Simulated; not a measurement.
# TiPd: the cost of one run

Computed with an electronic-structure code (DFT PBEsol, scalar-relativistic, plane waves, PAW, unless a step's input says otherwise).

1 further run of the same task is left out (set aside as unsound or not needed). Runs told in other sessions of the task aren't counted.

**1. The structure to begin with**

Symmetry: Pm-3m, No. 221, cubic system. Conventional cell: a = 3.268 Å, b = 3.268 Å, c = 3.268 Å, α = 90.00°, β = 90.00°, γ = 90.00°. Around Sc (site symmetry m-3m) lie 8 Pd at 2.83 Å. Pd (site symmetry m-3m) has 8 Sc at 2.83 Å in its first shell of neighbours.

Coordinates:

```
CELL_PARAMETERS angstrom
3.26786 0.00000 0.00000
0.00000 3.26786 0.00000
0.00000 0.00000 3.26786
ATOMIC_POSITIONS crystal
Sc 0.50000 0.50000 0.50000
Pd 0.00000 0.00000 0.00000
```

It is the result of an earlier relaxation at this level (volume 17.45 Å³/atom; gap on the mesh: none (metal)).

**2. Sc → Ti: the starting cell**

TiPd starts from the relaxed positions of ScPd, with all lengths scaled by 0.978, a guess from tabulated radii.

**3. A first look at the start (TiPd)**

input.yaml

```yaml
crystal:
  lattice:
    - [3.1948335699, 0.0, 0.0]
    - [0.0, 3.1948335699, 0.0]
    - [0.0, 0.0, 3.1948335699]
  atoms:
    - { symbol: Ti, position: [0.5, 0.5, 0.5] }
    - { symbol: Pd, position: [0.0, 0.0, 0.0] }
basis:
  ecutwfc: 420
kpoints:
  mp_grid: { grid: [6, 6, 6] }
hamiltonian:
  xc: pbesol
scf:
  occupations: { method: gaussian, width: 0.1 }
output:
  forces: true
  stress: true
  eigenvalues: true
```

Command:

```sh
> dft run input.yaml --threads 1 --pin off --max-ram 2560MiB --backend cpu --events-out ev --progress --plain --runs-dir out
```

What time and memory should one allow on 1 thread of Arm Neoverse V1, shared host?

About 1.1 s, with a peak of 0.28 GiB.
